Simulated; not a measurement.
# Si64O defect cell: relaxing the atoms and nudged elastic band, part 2 of 3

The task, for Si64O defect cell: 3 runs in a chain (relaxing the atoms and nudged elastic band).

DFT PBE, scalar-relativistic, plane waves, PAW. The steps go on from the part before.

## (4) Nudged elastic band

It takes the final geometry of step 2.

File input.yaml:

```yaml
crystal:
  lattice:
    - [10.862, 0.0, 0.0]
    - [0.0, 10.862, 0.0]
    - [0.0, 0.0, 10.862]
  atoms:
    - { symbol: Si, position: [-0.0004663609, 0.0004254907, 0.0004254907] }
    - { symbol: Si, position: [0.0029774092, 0.0037831459, 0.4990808489] }
    - { symbol: Si, position: [0.0029774092, 0.4990808489, 0.0037831459] }
    - { symbol: Si, position: [-0.0012776197, 0.5007758706, 0.5007758706] }
    - { symbol: Si, position: [0.500099956, -0.0024160484, -0.0024160484] }
    - { symbol: Si, position: [0.499310422, 0.0005642176, 0.5000176227] }
    - { symbol: Si, position: [0.499310422, 0.5000176227, 0.0005642176] }
    - { symbol: Si, position: [0.4818910423, 0.4767847722, 0.4767847722] }
    - { symbol: Si, position: [-0.0018736997, 0.2498878477, 0.2498878477] }
    - { symbol: Si, position: [-0.0020653905, 0.2512580823, 0.7479215466] }
    - { symbol: Si, position: [-0.0020653905, 0.7479215466, 0.2512580823] }
    - { symbol: Si, position: [0.0027613926, 0.7523241613, 0.7523241613] }
    - { symbol: Si, position: [0.495491462, 0.2389251251, 0.2389251251] }
    - { symbol: Si, position: [0.5005749089, 0.2520001922, 0.7489062386] }
    - { symbol: Si, position: [0.5005749089, 0.7489062386, 0.2520001922] }
    - { symbol: Si, position: [0.4989560356, 0.752520546, 0.752520546] }
    - { symbol: Si, position: [0.2482593599, -0.0024031914, 0.2490262768] }
    - { symbol: Si, position: [0.2509269397, 0.0010331726, 0.7495015367] }
    - { symbol: Si, position: [0.2468201575, 0.4978556554, 0.2476387435] }
    - { symbol: Si, position: [0.2490182162, 0.5002121133, 0.7494917646] }
    - { symbol: Si, position: [0.7494539894, 0.0001285378, 0.2514175803] }
    - { symbol: Si, position: [0.7503646189, 0.0025175666, 0.7510592908] }
    - { symbol: Si, position: [0.7462462282, 0.4991484377, 0.2521538444] }
    - { symbol: Si, position: [0.7600954988, 0.5043080174, 0.7624845534] }
    - { symbol: Si, position: [0.2482593599, 0.2490262768, -0.0024031914] }
    - { symbol: Si, position: [0.2468201575, 0.2476387435, 0.4978556554] }
    - { symbol: Si, position: [0.2509269397, 0.7495015367, 0.0010331726] }
    - { symbol: Si, position: [0.2490182162, 0.7494917646, 0.5002121133] }
    - { symbol: Si, position: [0.7494539894, 0.2514175803, 0.0001285378] }
    - { symbol: Si, position: [0.7462462282, 0.2521538444, 0.4991484377] }
    - { symbol: Si, position: [0.7503646189, 0.7510592908, 0.0025175666] }
    - { symbol: Si, position: [0.7600954988, 0.7624845534, 0.5043080174] }
    - { symbol: Si, position: [0.1242821217, 0.1251497457, 0.1251497457] }
    - { symbol: Si, position: [0.1250858078, 0.1259474609, 0.6252446914] }
    - { symbol: Si, position: [0.1250858078, 0.6252446914, 0.1259474609] }
    - { symbol: Si, position: [0.1240055716, 0.6255799672, 0.6255799672] }
    - { symbol: Si, position: [0.6262799061, 0.1197238791, 0.1197238791] }
    - { symbol: Si, position: [0.624425675, 0.1255284678, 0.6248302693] }
    - { symbol: Si, position: [0.624425675, 0.6248302693, 0.1255284678] }
    - { symbol: Si, position: [0.6499277688, 0.6450518776, 0.6450518776] }
    - { symbol: Si, position: [0.1223954782, 0.3749308271, 0.3749308271] }
    - { symbol: Si, position: [0.1235378244, 0.3750536876, 0.8737797972] }
    - { symbol: Si, position: [0.1235378244, 0.8737797972, 0.3750536876] }
    - { symbol: Si, position: [0.1275466426, 0.8767677498, 0.8767677498] }
    - { symbol: Si, position: [0.6188869878, 0.3607463837, 0.3607463837] }
    - { symbol: Si, position: [0.6253379508, 0.377409491, 0.8750858507] }
    - { symbol: Si, position: [0.6253379508, 0.8750858507, 0.377409491] }
    - { symbol: Si, position: [0.6265411998, 0.8750836935, 0.8750836935] }
    - { symbol: Si, position: [0.3727589381, 0.1223962617, 0.3735296006] }
    - { symbol: Si, position: [0.3765103468, 0.1256973989, 0.8741061272] }
    - { symbol: Si, position: [0.3686955156, 0.6242594954, 0.3705646162] }
    - { symbol: Si, position: [0.3748182815, 0.6243068674, 0.8749698388] }
    - { symbol: Si, position: [0.8735304249, 0.1265858438, 0.376540076] }
    - { symbol: Si, position: [0.8751852087, 0.1270523637, 0.8758411146] }
    - { symbol: Si, position: [0.8716384772, 0.6252922019, 0.3780681987] }
    - { symbol: Si, position: [0.8829397365, 0.6286258395, 0.8836732943] }
    - { symbol: Si, position: [0.3727589381, 0.3735296006, 0.1223962617] }
    - { symbol: Si, position: [0.3686955156, 0.3705646162, 0.6242594954] }
    - { symbol: Si, position: [0.3765103468, 0.8741061272, 0.1256973989] }
    - { symbol: Si, position: [0.3748182815, 0.8749698388, 0.6243068674] }
    - { symbol: Si, position: [0.8735304249, 0.376540076, 0.1265858438] }
    - { symbol: Si, position: [0.8716384772, 0.3780681987, 0.6252922019] }
    - { symbol: Si, position: [0.8751852087, 0.8758411146, 0.1270523637] }
    - { symbol: Si, position: [0.8829397365, 0.8836732943, 0.6286258395] }
    - { symbol: O, position: [0.5967100235, 0.5454679617, 0.5454679617] }
scf:
  occupations: { method: fixed }
output:
  forces: true
  stress: false
kpoints:
  mp_grid: { grid: [2, 2, 2], shift: [0.5, 0.5, 0.5] }
hamiltonian:
  xc: pbe
neb:
  images: 7
  f_tol: 0.06
  max_iterations: 70
  final_atoms:
    - { symbol: Si, position: [-0.0004663634, -0.0004254904, -0.0004254904] }
    - { symbol: Si, position: [0.0029774122, -0.0037831494, 0.5009191513] }
    - { symbol: Si, position: [0.0029774122, 0.5009191513, -0.0037831494] }
    - { symbol: Si, position: [-0.0012776222, 0.4992241278, 0.4992241278] }
    - { symbol: Si, position: [0.5000999548, 0.0024160544, 0.0024160544] }
    - { symbol: Si, position: [0.4993104179, -0.0005642204, 0.4999823763] }
    - { symbol: Si, position: [0.4993104179, 0.4999823763, -0.0005642204] }
    - { symbol: Si, position: [0.4818910602, 0.5232152278, 0.5232152278] }
    - { symbol: Si, position: [0.0027613898, 0.2476758375, 0.2476758375] }
    - { symbol: Si, position: [-0.0020653933, 0.2520784531, 0.7487419185] }
    - { symbol: Si, position: [-0.0020653933, 0.7487419185, 0.2520784531] }
    - { symbol: Si, position: [-0.001873697, 0.7501121506, 0.7501121506] }
    - { symbol: Si, position: [0.4989560214, 0.2474794702, 0.2474794702] }
    - { symbol: Si, position: [0.5005749085, 0.2510937555, 0.7479998069] }
    - { symbol: Si, position: [0.5005749085, 0.7479998069, 0.2510937555] }
    - { symbol: Si, position: [0.4954914624, 0.76107488, 0.76107488] }
    - { symbol: Si, position: [0.2509269363, -0.0010331757, 0.2504984614] }
    - { symbol: Si, position: [0.2482593586, 0.0024031891, 0.7509737221] }
    - { symbol: Si, position: [0.2490182087, 0.4997878856, 0.2505082321] }
    - { symbol: Si, position: [0.2468201642, 0.50214434, 0.7523612456] }
    - { symbol: Si, position: [0.7503646164, -0.0025175618, 0.2489407116] }
    - { symbol: Si, position: [0.7494539896, -0.0001285382, 0.7485824209] }
    - { symbol: Si, position: [0.7600954991, 0.495691984, 0.2375154462] }
    - { symbol: Si, position: [0.7462462288, 0.500851562, 0.7478461586] }
    - { symbol: Si, position: [0.2509269363, 0.2504984614, -0.0010331757] }
    - { symbol: Si, position: [0.2490182087, 0.2505082321, 0.4997878856] }
    - { symbol: Si, position: [0.2482593586, 0.7509737221, 0.0024031891] }
    - { symbol: Si, position: [0.2468201642, 0.7523612456, 0.50214434] }
    - { symbol: Si, position: [0.7503646164, 0.2489407116, -0.0025175618] }
    - { symbol: Si, position: [0.7600954991, 0.2375154462, 0.495691984] }
    - { symbol: Si, position: [0.7494539896, 0.7485824209, -0.0001285382] }
    - { symbol: Si, position: [0.7462462288, 0.7478461586, 0.500851562] }
    - { symbol: Si, position: [0.1275466409, 0.1232322494, 0.1232322494] }
    - { symbol: Si, position: [0.1235378215, 0.1262202019, 0.6249463152] }
    - { symbol: Si, position: [0.1235378215, 0.6249463152, 0.1262202019] }
    - { symbol: Si, position: [0.12239548, 0.625069169, 0.625069169] }
    - { symbol: Si, position: [0.6265411972, 0.1249163175, 0.1249163175] }
    - { symbol: Si, position: [0.6253379496, 0.1249141426, 0.6225905081] }
    - { symbol: Si, position: [0.6253379496, 0.6225905081, 0.1249141426] }
    - { symbol: Si, position: [0.6188869903, 0.6392536236, 0.6392536236] }
    - { symbol: Si, position: [0.1240055669, 0.374420032, 0.374420032] }
    - { symbol: Si, position: [0.1250858102, 0.3747553081, 0.8740525327] }
    - { symbol: Si, position: [0.1250858102, 0.8740525327, 0.3747553081] }
    - { symbol: Si, position: [0.1242821201, 0.8748502542, 0.8748502542] }
    - { symbol: Si, position: [0.6499277711, 0.3549481291, 0.3549481291] }
    - { symbol: Si, position: [0.6244256722, 0.3751697293, 0.8744715316] }
    - { symbol: Si, position: [0.6244256722, 0.8744715316, 0.3751697293] }
    - { symbol: Si, position: [0.6262799052, 0.880276126, 0.880276126] }
    - { symbol: Si, position: [0.3748182735, 0.1250301571, 0.3756931349] }
    - { symbol: Si, position: [0.3765103435, 0.12589387, 0.8743026001] }
    - { symbol: Si, position: [0.3686955253, 0.6294353673, 0.3757404963] }
    - { symbol: Si, position: [0.3727589368, 0.6264704003, 0.8776037337] }
    - { symbol: Si, position: [0.8829397382, 0.1163267042, 0.3713741621] }
    - { symbol: Si, position: [0.8751852053, 0.1241588877, 0.8729476391] }
    - { symbol: Si, position: [0.8716384778, 0.6219318027, 0.3747077994] }
    - { symbol: Si, position: [0.8735304264, 0.6234599256, 0.8734141559] }
    - { symbol: Si, position: [0.3748182735, 0.3756931349, 0.1250301571] }
    - { symbol: Si, position: [0.3686955253, 0.3757404963, 0.6294353673] }
    - { symbol: Si, position: [0.3765103435, 0.8743026001, 0.12589387] }
    - { symbol: Si, position: [0.3727589368, 0.8776037337, 0.6264704003] }
    - { symbol: Si, position: [0.8829397382, 0.3713741621, 0.1163267042] }
    - { symbol: Si, position: [0.8716384778, 0.3747077994, 0.6219318027] }
    - { symbol: Si, position: [0.8751852053, 0.8729476391, 0.1241588877] }
    - { symbol: Si, position: [0.8735304264, 0.8734141559, 0.6234599256] }
    - { symbol: O, position: [0.5967100682, 0.4545320598, 0.4545320598] }
```

Started as:

```
> dft run input.yaml --threads 8 --pin off --max-ram 18432MiB --backend cpu --events-out ev --progress --plain --runs-dir out
```

The log of the run, shortened:

```text
Warning: neb: disabling space-group detection — the band's intermediate images generally break the endpoint symmetry, so no spatial operation reduces the k-mesh or symmetrises the density, except that a semilocal band can use its path's symmetry ahead of convergence; time reversal is [...]
Warning: RAYON_NUM_THREADS=8 ignored (pool sized by the plan → 8); use --threads N
[...]
Pseudopotentials: kind: paw
Pseudopotential: Si, paw, valence charge 4, recommended cutoff 420 eV (normal), Si.paw
Pseudopotential: O, paw, valence charge 6, recommended cutoff 420 eV (normal), O.paw
Functional definition: PBE
[...]
NEB image 0
Crystal: 65 atoms, lattice volume = 1281.532 Å³
Basis set: ecut = 420 eV, 25173 PW (Γ), exchange–correlation on 150×150×150 points (8 copies of the dense FFT grid, shifted against one another)
Bands: 196, of which v1, the nominal top of the filled ones, is band 131 counted from 1 (130 counted from 0)
Symmetry: 1 space group operations
k-points: 4 of 8 (time reversal used)
[...]
SCF iter   1: F=—  HF=-41258.852250 eV  |F-HF|=—  |Δ(HF+E_count)|=         —  Δρ=1.58e-3  dr2=4.51e-2  ethr=1.77e-3  ⟨swp⟩=5.0  Hψ=2728  notcnv=0  defer=248
[...]
SCF iter   6: F=—  HF=-41258.852906 eV  |F-HF|=—  |Δ(HF+E_count)|=   4.99e-6  Δρ=5.24e-6  dr2=6.35e-7  ethr=2.32e-9  ⟨swp⟩=2.0  Hψ=1072  notcnv=0  defer=245
```

## (5) The log goes on

The log, continued, shortened:

```text
SCF iter   7: F=-41258.852907 eV  HF=-41258.852907 eV  |F-HF|=1.29e-8  |Δ(HF+E_count)|=   5.39e-7  Δρ=1.44e-6  dr2=6.80e-8  ethr=3.82e-11  ⟨swp⟩=5.0  Hψ=2390  notcnv=0
[...]
NSCF: frozen V_eff on 4 k-points
NEB image 8
[...]
NSCF: frozen V_eff on 4 k-points
NEB end point (image 0): max|allowed force component| = 5.226e-3 eV/Å (the criterion of neb.relax_end_points is 1.200e-2)
[...]
NEB iter   1: max|band force component| = 3.860e1 eV/Å  barrier→ = 7.6309 eV  barrier← = 7.6309 eV  Δτ_max = 0.1845 Å  (68 SCF iters)
[...]
NEB iter   5: max|band force component| = 9.705e-1 eV/Å  barrier→ = 2.1657 eV  barrier← = 2.1657 eV  Δτ_max = 0.0483 Å  (49 SCF iters)
NEB iter   6: max|band force component| = 4.312e-1 eV/Å  barrier→ = 2.1382 eV  barrier← = 2.1382 eV  CI = image 4  Δτ_max = 0.0277 Å  (45 SCF iters)
```

## (6) More of the same log

Output, continued, shortened:

```text
NEB iter   7: max|band force component| = 2.044e-1 eV/Å  barrier→ = 2.1331 eV  barrier← = 2.1331 eV  CI = image 4  Δτ_max = 0.0369 Å  (41 SCF iters)
[...]
NEB iter  10: max|band force component| = 1.218e-2 eV/Å  barrier→ = 2.1274 eV  barrier← = 2.1274 eV  CI = image 4  Δτ_max = 0.0000 Å  (35 SCF iters)
[...]
    - { symbol: Si, position: [0.8758261468054851, 0.37419556605433413, 0.12371972863313008] }
    - { symbol: Si, position: [0.8766598031153253, 0.3733716457342882, 0.6266283710419167] }
    - { symbol: Si, position: [0.8739086335355857, 0.8757771899767626, 0.12422282560626745] }
    - { symbol: Si, position: [0.8758261344607265, 0.876280263232939, 0.6258044443061085] }
    - { symbol: O, position: [0.6168309117688151, 0.4999998996864259, 0.49999989968642605] }
```

Run time: 14 min. Hardware: 8 threads of Intel Xeon 6975P-C (Granite Rapids), shared host; peak memory 12 GiB.

(Continued in part 3 of 3.)
